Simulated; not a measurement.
# B3C2: a trial structure relaxed, part 2 of 2

Where does B3C2 go from the start given, random cell without symmetry?

DFT PBE, scalar-relativistic, plane waves, PAW.

## (3) The relaxation

Contents of input.yaml:

```yaml
crystal:
  lattice:
    - [3.482279224, -1.3902250178, 0.0]
    - [3.482279224, 1.3902250178, 0.0]
    - [-0.1152916721, 0.0, 3.8143959897]
  atoms:
    - { symbol: B, position: [0.9205178743, 0.9205178743, 0.9052068164] }
    - { symbol: B, position: [0.5129507189, 0.5129507189, 0.4774872323] }
    - { symbol: B, position: [0.3027352463, 0.3027352463, 0.7195230738] }
    - { symbol: C, position: [0.6844143646, 0.6844143646, 0.7959740471] }
    - { symbol: C, position: [0.516559004, 0.516559004, 0.0648964864] }
basis:
  ecutwfc: 420
kpoints:
  mp_grid: { grid: [14, 14, 10] }
hamiltonian:
  xc: pbe
scf:
  occupations: { method: gaussian, width: 0.1 }
output:
  forces: true
  stress: true
  eigenvalues: true
relax:
  adjacent_minimum: "off"
  f_tol: 0.01
  max_steps: 80
  cell: { stress_tol: 0.05 }
```

Launch:

```console
dft run input.yaml --threads 1 --pin off --max-ram 2560MiB --backend cpu --events-out ev --progress --plain --runs-dir out
```

Output:

```text
Warning: RAYON_NUM_THREADS=1 ignored (pool sized by the plan → 1); use --threads N
Engine: dft, x86_64-unknown-linux-gnu
Pseudopotentials: kind: paw
Pseudopotential: B, paw, valence charge 3, recommended cutoff 420 eV (normal), B.paw
Pseudopotential: C, paw, valence charge 4, recommended cutoff 420 eV (normal), C.paw
Functional definition: PBE
  parameter kappa = 0.804
  parameter beta = 0.06672455060314922
  exchange = pbe_x(kappa = kappa, mu = beta*pi^2/3)
  correlation = pbe_c(beta = beta)
Crystal: 5 atoms, lattice volume = 36.932 Å³
Basis set: ecut = 420 eV, 717 PW (Γ), exchange–correlation on 54×54×54 points (8 copies of the dense FFT grid, shifted against one another)
Bands: 14, of which v1, the nominal top of the filled ones, is band 9 counted from 1 (8 counted from 0)
Symmetry: 2 space group operations
Space group: Cm (ITA 8), of the structure as read, at distance tolerance 3.3e-5 Å
k-points: 534 of 1960 (time reversal used)
Non-local potential: B, projectors of the file, l = 0: 2, l = 1: 2, l = 2: 1
Non-local potential: C, projectors of the file, l = 0: 2, l = 1: 2, l = 2: 1
PAW form: soft (Blöchl's): semilocal exchange-correlation on the pseudo side does not see the compensation charge
PAW one-centre angular grid: B, 110 points (default); XC on 64 Gauss nodes
PAW one-centre angular grid: C, 110 points (default); XC on 64 Gauss nodes
Initial density: superposition of atomic densities (neutral atoms: chi_scale 0, normalization atom), corrected by the library's trained network
Initial wavefunctions: pseudopotential atomic-orbital guess
Functional: x = pbe(κ = 0.804, μ = 0.2195149727645171), c = pbe(β = 0.06672455060314922)
SCF iter   1: F=—  HF=-966.526821 eV  |F-HF|=—  |Δ(HF+E_count)|=         —  Δρ=1.07e-2  dr2=4.27e-2  ethr=1.77e-3  ⟨swp⟩=6.3  Hψ=41705  notcnv=0
preconditioner: auto → none  [metal: Δε(μ)=0.025 eV  Ē_g=13.425 eV  σ=0.100 eV  W_gap=0.14  n_scr=4 (ndim 8)  ℏωp=25.2 eV  f_vac=0.000  D(μ)=0.25/eV (n_scr^D=0)  sad-step TF]
SCF iter   2: F=—  HF=-966.520513 eV  |F-HF|=—  |Δ(HF+E_count)|=   6.31e-3  Δρ=6.63e-3  dr2=1.95e-2  ethr=2.51e-4  ⟨swp⟩=1.0  Hψ=11748  notcnv=0
SCF iter   3: F=—  HF=-966.515646 eV  |F-HF|=—  |Δ(HF+E_count)|=   4.87e-3  Δρ=8.56e-4  dr2=2.71e-4  ethr=1.15e-4  ⟨swp⟩=2.6  Hψ=10941  notcnv=0
SCF iter   4: F=—  HF=-966.515676 eV  |F-HF|=—  |Δ(HF+E_count)|=   3.05e-5  Δρ=2.27e-4  dr2=2.62e-5  ethr=1.59e-6  ⟨swp⟩=2.1  Hψ=10765  notcnv=0
SCF iter   5: F=—  HF=-966.515676 eV  |F-HF|=—  |Δ(HF+E_count)|=   1.18e-7  Δρ=9.23e-5  dr2=3.92e-6  ethr=1.54e-7  ⟨swp⟩=2.3  Hψ=10695  notcnv=0  defer=30
SCF iter   6: F=—  HF=-966.515677 eV  |F-HF|=—  |Δ(HF+E_count)|=   1.15e-6  Δρ=1.87e-5  dr2=2.10e-7  ethr=2.31e-8  ⟨swp⟩=2.1  Hψ=10384  notcnv=0  defer=34
SCF iter   7: F=-966.515677 eV  HF=-966.515677 eV  |F-HF|=2.31e-9  |Δ(HF+E_count)|=   8.22e-8  Δρ=3.12e-6  dr2=3.76e-9  ethr=5.88e-10  ⟨swp⟩=9.0  Hψ=35806  notcnv=0
SCF 1 converged in 7 iterations: F = -966.515677 eV  dr2 = 3.76e-9
relax step   1: F+E_penalty+E_count = -966.51567735 eV  Δ(F+E_penalty+E_count) = +0.000e0 eV  max|allowed force component| = 1.207e-1 eV/Å  Δτ_max = 0.0000 Å  P = +0.058 GPa  Ω = 36.932 Å³  (7 SCF iters, dr2 threshold 1.00e-7 eV, accepted)
Crystal: 5 atoms, lattice volume = 36.926 Å³
Initial density: handed on by an earlier stage of this run
Initial wavefunctions: those handed on with the density
iter 1 solved again at ethr=1.74e-6 eV; its pass at ethr=3.10e-3 eV (dr2=2.96e-4 eV) is discarded
SCF iter   1: F=—  HF=-966.517159 eV  |F-HF|=—  |Δ(HF+E_count)|=         —  Δρ=8.57e-4  dr2=3.05e-4  ethr=1.74e-6  ⟨swp⟩=2.7  Hψ=50210  notcnv=0
preconditioner: auto → none  [metal: Δε(μ)=0.029 eV  Ē_g=13.438 eV  σ=0.100 eV  W_gap=0.16  n_scr=4 (ndim 8)  ℏωp=25.2 eV  f_vac=0.000  D(μ)=0.25/eV (n_scr^D=0)]
SCF iter   2: F=—  HF=-966.517068 eV  |F-HF|=—  |Δ(HF+E_count)|=   9.11e-5  Δρ=3.45e-4  dr2=3.43e-5  ethr=1.74e-6  ⟨swp⟩=2.1  Hψ=10684  notcnv=0
iter 3 did not close the SCF: its close was put off for the readings that it lacked (scf_convergence_deferred on its scf_iter line)
SCF iter   3: F=-966.517059 eV  HF=-966.517059 eV  |F-HF|=7.18e-8  |Δ(HF+E_count)|=   8.44e-6  Δρ=5.20e-5  dr2=3.74e-7  ethr=2.02e-7  ⟨swp⟩=2.9  Hψ=11816  notcnv=0
iter 4 did not close the SCF: its close was put off for the readings that it lacked (scf_convergence_deferred on its scf_iter line)
SCF iter   4: F=-966.517059 eV  HF=-966.517059 eV  |F-HF|=5.64e-9  |Δ(HF+E_count)|=   1.16e-7  Δρ=1.10e-5  dr2=2.16e-8  ethr=2.20e-9  ⟨swp⟩=2.6  Hψ=11724  notcnv=0
iter 5 did not close the SCF: its close was put off for the readings that it lacked (scf_convergence_deferred on its scf_iter line)
SCF iter   5: F=-966.517059 eV  HF=-966.517059 eV  |F-HF|=1.75e-10  |Δ(HF+E_count)|=   1.06e-8  Δρ=2.09e-6  dr2=1.26e-9  ethr=1.27e-10  ⟨swp⟩=2.2  Hψ=11054  notcnv=0
SCF iter   6: F=-966.517059 eV  HF=-966.517059 eV  |F-HF|=2.75e-11  |Δ(HF+E_count)|=  2.12e-10  Δρ=4.38e-7  dr2=4.17e-11  ethr=7.42e-12  ⟨swp⟩=1.0  Hψ=20672  notcnv=0
SCF 2 converged in 6 iterations: F = -966.517059 eV  dr2 = 4.17e-11
relax step   2: F+E_penalty+E_count = -966.51705934 eV  Δ(F+E_penalty+E_count) = -1.382e-3 eV  max|allowed force component| = 8.499e-2 eV/Å  Δτ_max = 0.0027 Å  P = +0.054 GPa  Ω = 36.926 Å³  energy of the carried Pulay correction = +2.104e-5 eV  (6 SCF iters, dr2 threshold 5.00e-7 eV, accepted)
Crystal: 5 atoms, lattice volume = 36.930 Å³
iter 1 solved again at ethr=1.17e-6 eV; its pass at ethr=3.10e-3 eV (dr2=2.00e-4 eV) is discarded
SCF iter   1: F=—  HF=-966.517539 eV  |F-HF|=—  |Δ(HF+E_count)|=         —  Δρ=7.14e-4  dr2=2.01e-4  ethr=1.17e-6  ⟨swp⟩=2.5  Hψ=49035  notcnv=0
preconditioner: auto → none  [metal: Δε(μ)=0.026 eV  Ē_g=13.433 eV  σ=0.100 eV  W_gap=0.14  n_scr=4 (ndim 8)  ℏωp=25.2 eV  f_vac=0.000  D(μ)=0.24/eV (n_scr^D=0)]
SCF iter   2: F=—  HF=-966.517476 eV  |F-HF|=—  |Δ(HF+E_count)|=   6.26e-5  Δρ=2.68e-4  dr2=1.93e-5  ethr=1.17e-6  ⟨swp⟩=2.3  Hψ=10866  notcnv=0
iter 3 did not close the SCF: its close was put off for the readings that it lacked (scf_convergence_deferred on its scf_iter line)
SCF iter   3: F=-966.517472 eV  HF=-966.517472 eV  |F-HF|=6.87e-8  |Δ(HF+E_count)|=   4.31e-6  Δρ=4.52e-5  dr2=3.07e-7  ethr=1.14e-7  ⟨swp⟩=2.6  Hψ=11870  notcnv=0
iter 4 did not close the SCF: its close was put off for the readings that it lacked (scf_convergence_deferred on its scf_iter line)
SCF iter   4: F=-966.517472 eV  HF=-966.517472 eV  |F-HF|=4.62e-9  |Δ(HF+E_count)|=   8.73e-8  Δρ=7.34e-6  dr2=8.36e-9  ethr=1.81e-9  ⟨swp⟩=2.0  Hψ=11573  notcnv=0
iter 5 did not close the SCF: its close was put off for the readings that it lacked (scf_convergence_deferred on its scf_iter line)
SCF iter   5: F=-966.517472 eV  HF=-966.517472 eV  |F-HF|=2.25e-11  |Δ(HF+E_count)|=   5.71e-9  Δρ=1.05e-6  dr2=2.96e-10  ethr=4.92e-11  ⟨swp⟩=2.7  Hψ=12132  notcnv=0
SCF iter   6: F=-966.517472 eV  HF=-966.517472 eV  |F-HF|=1.93e-12  |Δ(HF+E_count)|=  7.25e-11  Δρ=2.08e-7  dr2=1.11e-11  ethr=1.74e-12  ⟨swp⟩=1.0  Hψ=20604  notcnv=0
SCF 3 converged in 6 iterations: F = -966.517472 eV  dr2 = 1.11e-11
relax step   3: F+E_penalty+E_count = -966.51747170 eV  Δ(F+E_penalty+E_count) = -4.124e-4 eV  max|allowed force component| = 6.028e-2 eV/Å  Δτ_max = 0.0019 Å  P = +0.006 GPa  Ω = 36.930 Å³  energy of the carried Pulay correction = +5.727e-6 eV  (6 SCF iters, dr2 threshold 5.00e-7 eV, accepted)
[... from here on, the SCF cycles and remarks between the steps are left out ...]
relax step   4: F+E_penalty+E_count = -966.51746641 eV  Δ(F+E_penalty+E_count) = +5.290e-6 eV  max|allowed force component| = 4.966e-2 eV/Å  Δτ_max = 0.0046 Å  P = +0.062 GPa  Ω = 36.941 Å³  energy of the carried Pulay correction = -2.739e-5 eV  (6 SCF iters, dr2 threshold 2.27e-7 eV, accepted)
relax step   5: F+E_penalty+E_count = -966.51762945 eV  Δ(F+E_penalty+E_count) = -1.630e-4 eV  max|allowed force component| = 1.801e-2 eV/Å  Δτ_max = 0.0018 Å  P = -0.065 GPa  Ω = 36.952 Å³  energy of the carried Pulay correction = -6.344e-5 eV  (6 SCF iters, dr2 threshold 5.00e-7 eV, accepted)
relax step   6: F+E_penalty+E_count = -966.51765060 eV  Δ(F+E_penalty+E_count) = -2.116e-5 eV  max|allowed force component| = 1.554e-2 eV/Å  Δτ_max = 0.0021 Å  P = -0.067 GPa  Ω = 36.951 Å³  energy of the carried Pulay correction = -6.278e-5 eV  (6 SCF iters, dr2 threshold 4.83e-8 eV, accepted)
relax step   7: F+E_penalty+E_count = -966.51759505 eV  Δ(F+E_penalty+E_count) = +5.556e-5 eV  max|allowed force component| = 3.523e-2 eV/Å  Δτ_max = 0.0027 Å  P = +0.058 GPa  Ω = 36.941 Å³  energy of the carried Pulay correction = -2.760e-5 eV  (6 SCF iters, dr2 threshold 6.62e-8 eV, rejected (line search))
relax step   8: F+E_penalty+E_count = -966.51771056 eV  Δ(F+E_penalty+E_count) = -5.995e-5 eV  max|allowed force component| = 4.469e-3 eV/Å  Δτ_max = 0.0008 Å  P = +0.042 GPa  Ω = 36.937 Å³  energy of the carried Pulay correction = -1.727e-5 eV  (6 SCF iters, accepted)
relax step   9: F+E_penalty+E_count = -966.51769552 eV  Δ(F+E_penalty+E_count) = +1.504e-5 eV  max|allowed force component| = 2.074e-3 eV/Å  Δτ_max = 0.0004 Å  P = +0.005 GPa  Ω = 36.943 Å³  energy of the carried Pulay correction = -3.412e-5 eV  (6 SCF iters, dr2 threshold 1.33e-8 eV, accepted)
relax step  10: F+E_penalty+E_count = -966.51780812 eV  Δ(F+E_penalty+E_count) = -1.126e-4 eV  max|allowed force component| = 2.094e-3 eV/Å  Δτ_max = 0.0000 Å  P = +0.009 GPa  Ω = 36.943 Å³  stress off target by 5.89e-2 GPa  SCF on the basis re-selected at this cell (its energy is not comparable with the rows above)  (8 SCF iters)
relax step  11: F+E_penalty+E_count = -966.51779994 eV  Δ(F+E_penalty+E_count) = +8.182e-6 eV  max|allowed force component| = 5.239e-3 eV/Å  Δτ_max = 0.0004 Å  P = +0.003 GPa  Ω = 36.944 Å³  energy of the carried Pulay correction = -6.182e-6 eV  (6 SCF iters, dr2 threshold 8.67e-9 eV, rejected (line search))
relax step  12: F+E_penalty+E_count = -966.51780664 eV  Δ(F+E_penalty+E_count) = +1.480e-6 eV  max|allowed force component| = 7.473e-4 eV/Å  Δτ_max = 0.0001 Å  P = +0.002 GPa  Ω = 36.943 Å³  energy of the carried Pulay correction = -2.972e-6 eV  (6 SCF iters, accepted)
iter 1 solved again at ethr=7.62e-8 eV; its pass at ethr=3.10e-3 eV (dr2=1.30e-5 eV) is discarded
SCF iter   1: F=—  HF=-966.517819 eV  |F-HF|=—  |Δ(HF+E_count)|=         —  Δρ=1.52e-6  dr2=1.25e-10  ethr=7.62e-8  ⟨swp⟩=3.7  Hψ=62497  notcnv=0
eigensolver tolerance schedule: the retry pair's looser diagonalisation over-reported the residual by 103951.47 of it (diagonalisation noise at an unbounded share of the residual, at the tolerance the schedule requests for it); recorded, not acted on — ethr = c·dr2/N_el stays at c = 1.0e-1
SCF iter   2: F=—  HF=-966.517811 eV  |F-HF|=—  |Δ(HF+E_count)|=   8.63e-6  Δρ=7.72e-7  dr2=4.92e-11  ethr=1.00e-12  ⟨swp⟩=3.9  Hψ=18107  notcnv=0
iter 3 did not close the SCF: its close was put off for the readings that it lacked (scf_convergence_deferred on its scf_iter line)
SCF iter   3: F=-966.517811 eV  HF=-966.517811 eV  |F-HF|=6.39e-10  |Δ(HF+E_count)|=  5.37e-10  Δρ=5.47e-7  dr2=1.54e-11  ethr=1.00e-12  ⟨swp⟩=1.0  Hψ=7476  notcnv=0
iter 4 did not close the SCF: its close was put off for the readings that it lacked (scf_convergence_deferred on its scf_iter line)
SCF iter   4: F=-966.517811 eV  HF=-966.517811 eV  |F-HF|=4.21e-12  |Δ(HF+E_count)|=  6.38e-10  Δρ=5.31e-8  dr2=2.70e-13  ethr=1.00e-12  ⟨swp⟩=1.0  Hψ=7476  notcnv=0
iter 5 did not close the SCF: its close was put off for the readings that it lacked (scf_convergence_deferred on its scf_iter line)
SCF iter   5: F=-966.517811 eV  HF=-966.517811 eV  |F-HF|=3.41e-13  |Δ(HF+E_count)|=  5.00e-12  Δρ=2.57e-8  dr2=1.72e-13  ethr=1.00e-12  ⟨swp⟩=1.0  Hψ=7476  notcnv=0
iter 6 did not close the SCF: its close was put off for the readings that it lacked (scf_convergence_deferred on its scf_iter line)
SCF iter   6: F=-966.517811 eV  HF=-966.517811 eV  |F-HF|=0.00e0  |Δ(HF+E_count)|=  1.14e-13  Δρ=1.28e-8  dr2=4.14e-14  ethr=1.00e-12  ⟨swp⟩=1.0  Hψ=7476  notcnv=0
SCF iter   7: F=-966.517811 eV  HF=-966.517811 eV  |F-HF|=1.14e-13  |Δ(HF+E_count)|=  2.27e-13  Δρ=5.77e-9  dr2=7.59e-15  ethr=1.00e-12  ⟨swp⟩=1.0  Hψ=17112  notcnv=0
SCF 13 converged in 7 iterations: F = -966.517811 eV  dr2 = 7.59e-15
relax step  13: F+E_penalty+E_count = -966.51781052 eV  Δ(F+E_penalty+E_count) = -3.884e-6 eV  max|allowed force component| = 7.486e-4 eV/Å  Δτ_max = 0.0000 Å  P = +0.002 GPa  Ω = 36.943 Å³  stress off target by 1.25e-2 GPa  SCF on the basis re-selected at this cell (its energy is not comparable with the rows above)  (7 SCF iters)
basis re-selected at this cell: Δ(F+E_penalty+E_count) = -3.884e-6 eV, ΔP = +0.000 GPa vs the last step (what re-selecting the basis moved, of the pressure what is left beyond the Pulay correction that the steps carried, after the strain that the cell walked since its last selection, with what the two solves' SCF thresholds leave and, on support functions, any second-order correction that the steps lacked; it is no measure of the basis error at this ecutwfc). This SCF's stress stands 1.25e-2 GPa from its target on what of the cell is left free (relax.cell.stress_tol is 5.00e-2 GPa) and its largest allowed force component is 7.49e-4 eV/Å (relax.f_tol is 1.00e-2 eV/Å): within both
SCF converged after 7 iterations
Free energy (F): -966.517811 eV
Harris-Foulkes:  -966.517811 eV  (|F-HF|=1.14e-13)
Internal energy: -966.516641 eV  (E = F + TS)
E sigma→0 (E₀):  -966.517226 eV
Entropy (-TS):   -0.001170 eV (-0.234 meV/atom)
Fermi energy:    9.973644 eV
--- Per-component energies (eV) ---
  E_band       = 29.211442
  E_kinetic    = 328.243960
  E_local      = -325.267618  (includes V_loc(G=0)·N_el)
  E_nonlocal   = 88.412798
  E_hartree    = 96.468468
  E_xc         = -192.949178
  E_vxc        = -234.160486  (∫ρ·V_xc dr)
  E_paw        = -433.908637  (= ΣΔE_a)
  E_vpaw       = -20.954157  (= ΣTr[D̂ρ^β])
  E_aug_tail   = 0.000008  (compensation charges beyond the density's cutoff)
  E_ewald      = -527.516442
  E_smearing   = -0.001170  (= −TS)
  E_closure    = 0.000000  (closes the sum)
  Σ components = -966.517811   (vs F -966.517811, Δ=0.00e0)
--- Forces (eV/Å), atoms counted from 1 ---
  atom   1  B     -0.00023499    -0.00000000    -0.00002554
  atom   2  B     -0.00074862    -0.00000000    -0.00055596
  atom   3  B      0.00024598     0.00000000     0.00031074
  atom   4  C      0.00049728    -0.00000000     0.00013880
  atom   5  C      0.00024034    -0.00000000     0.00013200
  max |Σ_I F_I| component: 4.32e-8 eV/Å
--- Stress (GPa, compression-positive) ---
       -0.010615       0.000000      -0.005689
        0.000000       0.012541      -0.000000
       -0.005686      -0.000000       0.004843
  P = ⅓ Tr σ = 0.0023 GPa (0.023 kbar)
--- Band table (eV; the first three rows and the last of 534) ---
  k-point 0: bands = ["-8.9685", "-1.6967", "0.3446", "1.6676", "1.8071", "4.9042", "6.1876", "7.7656", "11.8443", "12.5548", "14.3433", "14.9890", "15.4126", "16.1063"]
  k-point 1: bands = ["-8.9290", "-1.9214", "0.2960", "1.2373", "2.6486", "4.9226", "6.2173", "7.5110", "11.6272", "12.8995", "14.2976", "14.8845", "15.0828", "16.3423"]
  k-point 2: bands = ["-8.8197", "-2.4704", "0.2167", "1.1716", "3.7057", "4.9701", "6.3016", "6.9353", "11.3312", "13.4098", "13.9622", "14.3669", "15.1768", "16.9427"]
  k-point 533: bands = ["-6.6009", "-5.8610", "-1.9997", "1.0668", "3.4449", "7.7290", "8.1902", "8.8101", "13.0414", "13.2267", "14.5062", "14.6233", "15.9544", "16.8788"]
--- Relaxed structure (11 steps of the walk, 9 accepted, 2 SCFs on fresh bases) ---
  F+E_penalty+E_count = -966.51781052 eV   max|allowed force component| = 7.486e-4 eV/Å   (the final SCF, on the basis selected at the relaxed cell)
  cell:  # Å, volume = 36.9432 Å³
    - [3.478609528903622, -1.3953449160003397, -0.007974721128384194]
    - [3.478609528903622, 1.3953449160003397, -0.007974721128384194]
    - [-0.12390547273970595, 1.9007910760807364e-18, 3.805835587718054]
  atoms:
    - { symbol: B, position: [0.9204294084183515, 0.9204294084183515, 0.9062142333487873] }
    - { symbol: B, position: [0.5124223349603203, 0.5124223349603203, 0.4766964801951208] }
    - { symbol: B, position: [0.3036698151035235, 0.3036698151035235, 0.720308480829167] }
    - { symbol: C, position: [0.6839324393075799, 0.6839324393075799, 0.7948332196875347] }
    - { symbol: C, position: [0.516723210310225, 0.516723210310225, 0.06503524193938973] }
```

Run time: 12 min. Hardware: 1 thread of an x86-64 CPU, shared host; peak memory 0.65 GiB.

Step by step:

```
step  energy from step 1 (eV/cell)  largest force component (eV/Å)  pressure (GPa)  volume (Å³)
   1                        0.0000                          0.1207            0.06        36.93
   2                       -0.0014                          0.0850            0.05        36.93
   3                       -0.0018                          0.0603            0.01        36.93
   4                       -0.0018                          0.0497            0.06        36.94
   5                       -0.0020                          0.0180           -0.07        36.95
   6                       -0.0020                          0.0155           -0.07        36.95
   7                       -0.0019                          0.0352            0.06        36.94
   8                       -0.0020                          0.0045            0.04        36.94
   9                       -0.0020                          0.0021            0.01        36.94
  10                       -0.0021                          0.0021            0.01        36.94
  11                       -0.0021                          0.0052            0.00        36.94
  12                       -0.0021                          0.0007            0.00        36.94
  13                       -0.0021                          0.0007            0.00        36.94
```

Step 1 is the start. Steps 10, 13 each repeat the geometry before them on a plane-wave basis chosen anew, so the energy can jump there without any move. Steps 7, 11 were tried and not accepted.

Lengths and angles in the start's conventional setting:

|  | before | after | change |
| --- | --- | --- | --- |
| a (Å) | 6.965 | 6.957 | -0.1 % |
| b (Å) | 2.780 | 2.791 | +0.4 % |
| c (Å) | 3.816 | 3.808 | -0.2 % |
| β (°) | 91.73 | 92.00 | +0.3 % |
| volume (Å³/atom) | 7.39 | 7.39 | 0.0 % |
| shortest distance (Å) | 1.575 | 1.569 | -0.4 % |
| space group (0.01 Å) | Cm | Cm | same |

Forces and stress were held to the start's 2 operations: a distortion of lower symmetry was not tested.

## (4) Variant: ecutwfc 550 eV

Contents of input.yaml:

```yaml
crystal:
  lattice:
    - [3.4786095289, -1.395344916, -0.0079747211]
    - [3.4786095289, 1.395344916, -0.0079747211]
    - [-0.1239054727, 0.0, 3.8058355877]
  atoms:
    - { symbol: B, position: [0.9204294084, 0.9204294084, 0.9062142333] }
    - { symbol: B, position: [0.512422335, 0.512422335, 0.4766964802] }
    - { symbol: B, position: [0.3036698151, 0.3036698151, 0.7203084808] }
    - { symbol: C, position: [0.6839324393, 0.6839324393, 0.7948332197] }
    - { symbol: C, position: [0.5167232103, 0.5167232103, 0.0650352419] }
basis:
  ecutwfc: "550 eV"
kpoints:
  mp_grid: { grid: [14, 14, 10] }
hamiltonian:
  xc: pbe
scf:
  occupations: { method: gaussian, width: 0.1 }
output:
  forces: true
  eigenvalues: true
  stress: true
```

Launch:

```console
dft run input.yaml --threads 1 --pin off --max-ram 2560MiB --backend cpu --events-out ev --progress --plain --runs-dir out
```

Output, shortened:

```text
Warning: RAYON_NUM_THREADS=1 ignored (pool sized by the plan → 1); use --threads N
[...]
[... 4 set-up lines as earlier in the session ...]
[...]
Crystal: 5 atoms, lattice volume = 36.943 Å³
Basis set: ecut = 550 eV, 1075 PW (Γ), exchange–correlation on 60×60×60 points (8 copies of the dense FFT grid, shifted against one another)
Bands: 14, of which v1, the nominal top of the filled ones, is band 9 counted from 1 (8 counted from 0)
[... 2 set-up lines as earlier in the session ...]
k-points: 534 of 1960 (time reversal used)
[...]
SCF iter   1: F=—  HF=-966.539749 eV  |F-HF|=—  |Δ(HF+E_count)|=         —  Δρ=1.07e-2  dr2=4.22e-2  ethr=1.77e-3  ⟨swp⟩=6.4  Hψ=42081  notcnv=0
[...]
SCF converged after 7 iterations
Free energy (F): -966.528821 eV
[...]
E sigma→0 (E₀):  -966.528236 eV
Entropy (-TS):   -0.001170 eV (-0.234 meV/atom)
Fermi energy:    9.973425 eV
[...]
--- Forces (eV/Å), atoms counted from 1 ---
  atom   1  B     -0.00191041    -0.00000000    -0.00172843
  atom   2  B     -0.00101532    -0.00000000     0.00152033
  atom   3  B      0.00255734     0.00000000     0.00147036
  atom   4  C      0.00087318    -0.00000000    -0.00116172
  atom   5  C     -0.00052479    -0.00000000    -0.00013175
[...]
--- Stress (GPa, compression-positive) ---
       -0.007593       0.000000      -0.013166
        0.000000      -0.003763       0.000000
       -0.013163       0.000000       0.016789
  P = ⅓ Tr σ = 0.0018 GPa (0.018 kbar)
--- Band table (eV; the first three rows and the last of 534) ---
  k-point 0: bands = ["-8.9678", "-1.6960", "0.3446", "1.6677", "1.8068", "4.9037", "6.1872", "7.7652", "11.8441", "12.5547", "14.3433", "14.9890", "15.4119", "16.1065"]
[...]
```

Wall time 68 s (1 thread of an x86-64 CPU, shared host); peak memory 0.73 GiB.

| run | ending | energy change | pressure (GPa) | gap (eV) | force (eV/Å) | cycles | time |
| --- | --- | --- | --- | --- | --- | --- | --- |
| step 3 | converged | 0 | 0.0 | 0.00 | 0.00 | - | 12 min |
| variant | converged | -2.2 meV/atom | 0.0 | 0.00 | 0.00 | 7 | 68 s |

Changing the cutoff moves the energy by -2.2 meV/atom. More plane waves (550 against 420 eV) lower the energy, so the reference carries about that much basis error.

## (5) Results

What follows sums up all 2 parts. Changes of volume or cell count from the first structure of part 1.

Formation energies count from the elements, computed with the same settings in runs not shown here.

| quantity | value |
| --- | --- |
| cell (conventional) | a = 6.957 Å, b = 2.791 Å, c = 3.808 Å, α = 90.00°, β = 92.00°, γ = 90.00° |
| space group | Cm (No. 8) |
| volume | 7.39 Å³/atom |
| gap on the mesh | none (metal) |
| formation energy from the elements | +0.623 eV/atom |

What this shows: The structure ended in another space group than at the start: P1 to Cm. The formation energy of +0.62 eV/atom is positive, so the elements lie lower than this structure; another structure of the compound can lie lower.
